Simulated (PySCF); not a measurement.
# [Ra(NH3)3]2+: forces at shaken geometries

How stiff is [Ra(NH3)3]2+? Its atoms are displaced at random by several amounts. The species was built from a template and needn't be a known compound.

Program: PySCF 2.14.0. Level of theory: B3LYP, Ra CRENBL with ECP78, N def2-SVP, H def2-SVP; scalar-relativistic core potentials, no spin–orbit coupling. These are calculated values, not measurements.

2 further runs of the same task are left out: 2 for a known fault of the program.

### Step 1. Starting geometry

13 atoms, charge 2, spin multiplicity 1.

Bond lengths: Ra1–N2 2.944 Å, Ra1–N6 2.944 Å, Ra1–N10 2.944 Å, N2–H3 1.028 Å, N2–H4 1.028 Å, N2–H5 1.028 Å, N6–H7 1.028 Å, N6–H8 1.028 Å, N6–H9 1.028 Å, N10–H11 1.028 Å, N10–H12 1.028 Å, N10–H13 1.028 Å. Angles: N2–Ra1–N6 120.0°, N2–Ra1–N10 120.0°, N6–Ra1–N10 120.0°, Ra1–N2–H3 115.1°, Ra1–N2–H4 115.1°, Ra1–N2–H5 115.1°, H3–N2–H4 103.3°, H3–N2–H5 103.3°, H4–N2–H5 103.3°, Ra1–N6–H7 115.1°, Ra1–N6–H8 115.1°, Ra1–N6–H9 115.1°, H7–N6–H8 103.3°, H7–N6–H9 103.3°, H8–N6–H9 103.3°, Ra1–N10–H11 115.1°, Ra1–N10–H12 115.1°, Ra1–N10–H13 115.1° and more.

As a file:

```
Ra    0.0000    0.0000    0.0000
N     2.9443   -0.0002    0.0000
H     3.3810   -0.4657    0.8063
H     3.3810   -0.4657   -0.8063
H     3.3800    0.9313    0.0000
N    -1.4720    2.5499    0.0000
H    -1.2872    3.1609    0.8063
H    -1.2872    3.1609   -0.8063
H    -2.4965    2.4615    0.0000
N    -1.4723   -2.5498    0.0000
H    -2.0938   -2.6952    0.8063
H    -2.0938   -2.6952   -0.8063
H    -0.8835   -3.3928    0.0000
```

Formal oxidation states: Ra +2. An earlier session relaxed this geometry at B3LYP, Ra CRENBL with ECP78, N def2-SVP, H def2-SVP (singlet, point group C3h).

Its energy there is -193.242146 Eh.

### Step 2. Atoms moved at random, σ = 0.15 Å

File run.py (the lines that set the calculation):

```python
mol = gto.M(atom='''
Ra    -0.22201     0.21185     0.08963
N      2.97670    -0.01677    -0.09255
H      3.35844    -0.64309     0.87715
H      3.24072    -0.58058    -0.80920
H      3.45970     0.78477     0.02853
N     -1.58717     2.45561     0.11547
H     -1.33881     3.24075     0.57871
H     -1.26938     3.16340    -0.91237
H     -2.37067     2.31078    -0.01643
N     -1.39757    -2.21291     0.02217
H     -1.87733    -2.62711     0.77656
H     -2.02087    -2.78324    -0.80155
H     -0.95175    -3.30345     0.14389''',
    basis={'Ra': 'CRENBL', 'N': 'def2-SVP', 'H': 'def2-SVP'},
    ecp={'Ra': 'CRENBL'},
    charge=2, spin=0)
mf = dft.RKS(mol, xc='B3LYP')
mf.grids.atom_grid = (50, 194)
mf = mf.density_fit()  # fitting sets: Ra AutoAux, N def2-universal-JKFIT, H def2-universal-JKFIT
mf.conv_tol = 1e-08; mf.max_cycle = 55
mf.kernel(dm0)  # dm0: the density of the relaxed state
```

The run is started by

```bash
OMP_NUM_THREADS=2 python run.py
```

What it wrote:

```text
init E= -192.769495453764
  HOMO = -0.652399994771766  LUMO = -0.40225162693765  gap/eV = 6.80688
cycle= 1 E= -193.004163923424  delta_E= -0.235  |g|= 0.31  |ddm|= 1.37
  HOMO = -0.554643819434384  LUMO = -0.331085142903909  gap/eV = 6.08334
cycle= 2 E= -192.982391057646  delta_E= 0.0218  |g|= 0.444  |ddm|= 0.908
  HOMO = -0.57553533483326  LUMO = -0.337099434727907  gap/eV = 6.48817
cycle= 3 E= -193.026173875792  delta_E= -0.0438  |g|= 0.0525  |ddm|= 0.59
  HOMO = -0.576989508933663  LUMO = -0.336692149396432  gap/eV = 6.53882
cycle= 4 E= -193.026810384771  delta_E= -0.000637  |g|= 0.00891  |ddm|= 0.0615
  HOMO = -0.575923403147247  LUMO = -0.336871870195806  gap/eV = 6.50492
cycle= 5 E= -193.026823215948  delta_E= -1.28e-05  |g|= 0.0052  |ddm|= 0.0181
  HOMO = -0.576516690431346  LUMO = -0.336990725487299  gap/eV = 6.51783
cycle= 6 E= -193.02682924006  delta_E= -6.02e-06  |g|= 0.000805  |ddm|= 0.0079
  HOMO = -0.576510681609568  LUMO = -0.336980329148862  gap/eV = 6.51795
cycle= 7 E= -193.026829407031  delta_E= -1.67e-07  |g|= 7.74e-05  |ddm|= 0.00137
  HOMO = -0.576513516499611  LUMO = -0.336976307501791  gap/eV = 6.51814
cycle= 8 E= -193.026829408742  delta_E= -1.71e-09  |g|= 2.53e-05  |ddm|= 0.000305
  HOMO = -0.576505798676239  LUMO = -0.336977833175956  gap/eV = 6.51789
Extra cycle  E= -193.026829408618  delta_E= 1.24e-10  |g|= 3.55e-05  |ddm|= 0.000119
converged SCF energy = -193.026829408618
```

It took 6 s on 2 threads of Arm Neoverse V1, shared host.

Result: E = -193.026829 Eh (+5.859 eV from the relaxed state), HOMO -15.69 eV, LUMO -9.17 eV, Mulliken charge on Ra1 +1.51 e, largest force component 19.659 eV/Å. 

```
atom       Fx      Fy  Fz (eV/Å)
 Ra1    1.852  -0.686      0.003
  N2   -3.297  -3.970      7.000
  H3   -1.410   2.193     -3.560
  H4    1.669  -1.822     -3.205
  H5    2.601   3.624     -0.198
  N6   19.659   3.824     -4.014
  H7    0.051   3.272      3.626
  H8   -1.353  -3.129      2.889
  H9  -19.306  -2.530     -2.576
 N10   -0.154  -7.474     -3.527
 H11   -2.565   0.761      2.499
 H12    1.344   2.740      2.001
 H13    0.911   3.196     -0.939
```

### Step 3. Atoms moved at random, σ = 0.03 Å

File run.py (the lines that set the calculation):

```python
mol = gto.M(atom='''
Ra    -0.03424    -0.02962    -0.03933
N      2.93809     0.01007     0.05240
H      3.33926    -0.45966     0.82499
H      3.38559    -0.45760    -0.82690
H      3.38783     0.86567    -0.00355
N     -1.50109     2.59278    -0.01630
H     -1.28298     3.20383     0.84033
H     -1.27754     3.13111    -0.83728
H     -2.53103     2.46797    -0.00263
N     -1.45242    -2.50902     0.01275
H     -2.05170    -2.72764     0.80827
H     -2.04051    -2.71478    -0.81993
H     -0.87925    -3.37310     0.00717''',
    basis={'Ra': 'CRENBL', 'N': 'def2-SVP', 'H': 'def2-SVP'},
    ecp={'Ra': 'CRENBL'},
    charge=2, spin=0)
mf = dft.RKS(mol, xc='B3LYP')
mf.grids.atom_grid = (50, 194)
mf = mf.density_fit()  # fitting sets: Ra AutoAux, N def2-universal-JKFIT, H def2-universal-JKFIT
mf.conv_tol = 1e-08; mf.max_cycle = 55
mf.kernel(dm0)  # dm0: the density of the relaxed state
```

The run is started by

```bash
OMP_NUM_THREADS=2 python run.py
```

What it wrote:

```text
init E= -193.218753868064
  HOMO = -0.604868775488871  LUMO = -0.338378091823962  gap/eV = 7.25158
cycle= 1 E= -193.228693370147  delta_E= -0.00994  |g|= 0.0499  |ddm|= 0.241
  HOMO = -0.588431355501358  LUMO = -0.334950676910967  gap/eV = 6.89756
cycle= 2 E= -193.228812843969  delta_E= -0.000119  |g|= 0.0476  |ddm|= 0.167
  HOMO = -0.597039160868673  LUMO = -0.335103739582967  gap/eV = 7.12763
cycle= 3 E= -193.229281269684  delta_E= -0.000468  |g|= 0.0132  |ddm|= 0.0882
  HOMO = -0.595400455758719  LUMO = -0.335074358949885  gap/eV = 7.08383
cycle= 4 E= -193.229318686151  delta_E= -3.74e-05  |g|= 0.000827  |ddm|= 0.0184
  HOMO = -0.595609238194184  LUMO = -0.335088619609948  gap/eV = 7.08913
cycle= 5 E= -193.22931883869  delta_E= -1.53e-07  |g|= 0.000306  |ddm|= 0.00148
  HOMO = -0.595599042923433  LUMO = -0.335088696354509  gap/eV = 7.08885
cycle= 6 E= -193.229318859548  delta_E= -2.09e-08  |g|= 9.75e-05  |ddm|= 0.000488
  HOMO = -0.595605034369918  LUMO = -0.335088231856345  gap/eV = 7.08902
cycle= 7 E= -193.229318861489  delta_E= -1.94e-09  |g|= 2.45e-05  |ddm|= 0.000145
  HOMO = -0.595598105573413  LUMO = -0.335088060471522  gap/eV = 7.08884
Extra cycle  E= -193.229318861398  delta_E= 9.07e-11  |g|= 3.24e-05  |ddm|= 7.51e-05
converged SCF energy = -193.229318861398
```

Run time: 5.7 s. Hardware: 2 threads of Arm Neoverse V1, shared host.

Result: E = -193.229319 Eh (+0.349 eV from the relaxed state), HOMO -16.21 eV, LUMO -9.12 eV, Mulliken charge on Ra1 +1.50 e, largest force component 3.404 eV/Å. 

```
atom      Fx      Fy  Fz (eV/Å)
 Ra1   0.141   0.394      0.038
  N2  -1.247  -2.543     -3.404
  H3   0.857  -0.850      1.309
  H4  -0.933   0.518      1.841
  H5   1.243   2.844      0.239
  N6   0.017  -0.321      2.161
  H7  -0.423  -0.812     -1.576
  H8   0.001   0.714     -0.523
  H9   0.466   0.299     -0.078
 N10   0.210  -1.088     -0.697
 H11  -0.520   0.196      0.248
 H12  -0.063   0.326      0.422
 H13   0.252   0.324      0.021
```

### Step 4. Atoms moved at random, σ = 0.15 Å

File run.py (the lines that set the calculation):

```python
mol = gto.M(atom='''
Ra    -0.01251     0.03716    -0.12572
N      2.74485     0.18926     0.21981
H      3.32894    -0.34071     0.83555
H      3.37137    -0.43243    -0.65881
H      3.47005     1.03202     0.15031
N     -1.49052     2.49905     0.00707
H     -1.43135     3.15517     1.01541
H     -1.37638     2.95849    -0.79847
H     -2.37914     2.34063    -0.15595
N     -1.38708    -2.70802     0.08588
H     -2.08751    -2.80513     0.55644
H     -2.08246    -2.66321    -0.94094
H     -0.66827    -3.26227    -0.19059''',
    basis={'Ra': 'CRENBL', 'N': 'def2-SVP', 'H': 'def2-SVP'},
    ecp={'Ra': 'CRENBL'},
    charge=2, spin=0)
mf = dft.RKS(mol, xc='B3LYP')
mf.grids.atom_grid = (50, 194)
mf = mf.density_fit()  # fitting sets: Ra AutoAux, N def2-universal-JKFIT, H def2-universal-JKFIT
mf.conv_tol = 1e-08; mf.max_cycle = 55
mf.kernel(dm0)  # dm0: the density of the relaxed state
```

The run is started by

```bash
OMP_NUM_THREADS=2 python run.py
```

What it wrote:

```text
init E= -192.811665214384
  HOMO = -0.6634481277868  LUMO = -0.398947246095888  gap/eV = 7.19744
cycle= 1 E= -193.046055512613  delta_E= -0.234  |g|= 0.287  |ddm|= 1.01
  HOMO = -0.545831197026988  LUMO = -0.334001946310792  gap/eV = 5.76417
cycle= 2 E= -193.030136128066  delta_E= 0.0159  |g|= 0.398  |ddm|= 1.21
  HOMO = -0.586919517799611  LUMO = -0.337663559048947  gap/eV = 6.78260
cycle= 3 E= -193.065102401361  delta_E= -0.035  |g|= 0.0495  |ddm|= 0.791
  HOMO = -0.585914956743904  LUMO = -0.337472081684291  gap/eV = 6.76047
cycle= 4 E= -193.065675674009  delta_E= -0.000573  |g|= 0.00857  |ddm|= 0.0523
  HOMO = -0.585057120181082  LUMO = -0.337683596268841  gap/eV = 6.73138
cycle= 5 E= -193.065687645004  delta_E= -1.2e-05  |g|= 0.00483  |ddm|= 0.0203
  HOMO = -0.585720317815015  LUMO = -0.337757996631115  gap/eV = 6.74740
cycle= 6 E= -193.06569283096  delta_E= -5.19e-06  |g|= 0.000551  |ddm|= 0.00774
  HOMO = -0.585689313132573  LUMO = -0.337757760009701  gap/eV = 6.74656
cycle= 7 E= -193.065692900719  delta_E= -6.98e-08  |g|= 0.000187  |ddm|= 0.00103
  HOMO = -0.58571414443556  LUMO = -0.337752945736913  gap/eV = 6.74737
cycle= 8 E= -193.065692907883  delta_E= -7.16e-09  |g|= 7.61e-05  |ddm|= 0.000351
  HOMO = -0.585697256158088  LUMO = -0.337753112319263  gap/eV = 6.74690
Extra cycle  E= -193.06569290657  delta_E= 1.31e-09  |g|= 0.000109  |ddm|= 0.000243
converged SCF energy = -193.06569290657
```

It took 5.9 s on 2 threads of Arm Neoverse V1, shared host.

Read off: E = -193.065693 Eh (+4.802 eV from the relaxed state), HOMO -15.94 eV, LUMO -9.19 eV, Mulliken charge on Ra1 +1.49 e, largest force component 12.125 eV/Å. 

```csv
atom,Fx,Fy,Fz (eV/Å)
Ra1,-0.392,-0.271,0.160
N2,5.205,-0.181,-4.438
H3,0.072,-0.769,2.134
H4,-2.684,2.175,2.135
H5,-2.169,-1.268,0.174
N6,5.035,-0.151,8.012
H7,-0.251,-1.933,-4.258
H8,1.970,3.834,-3.926
H9,-6.904,-1.576,0.134
N10,4.997,6.899,-12.125
H11,-9.850,-3.150,8.790
H12,2.868,-0.128,3.164
H13,2.103,-3.482,0.045
```

### Step 5. Results

| σ (Å) | energy rise (eV) | harmonic estimate −½ F·u (eV) | largest force component (eV/Å) |
| --- | --- | --- | --- |
| 0.15 | 5.859 | 5.714 | 19.66 |
| 0.03 | 0.349 | 0.345 | 3.40 |
| 0.15 | 4.802 | 4.259 | 12.12 |

Every displacement raises the energy. For a harmonic well the rise equals −½ F·u; the two differ by at most 11 % here (a move with σ = 0.15 Å), from anharmonicity, the grid and the small forces left at the relaxed point. The bases are small and lack diffuse functions. Spin–orbit coupling is left out.
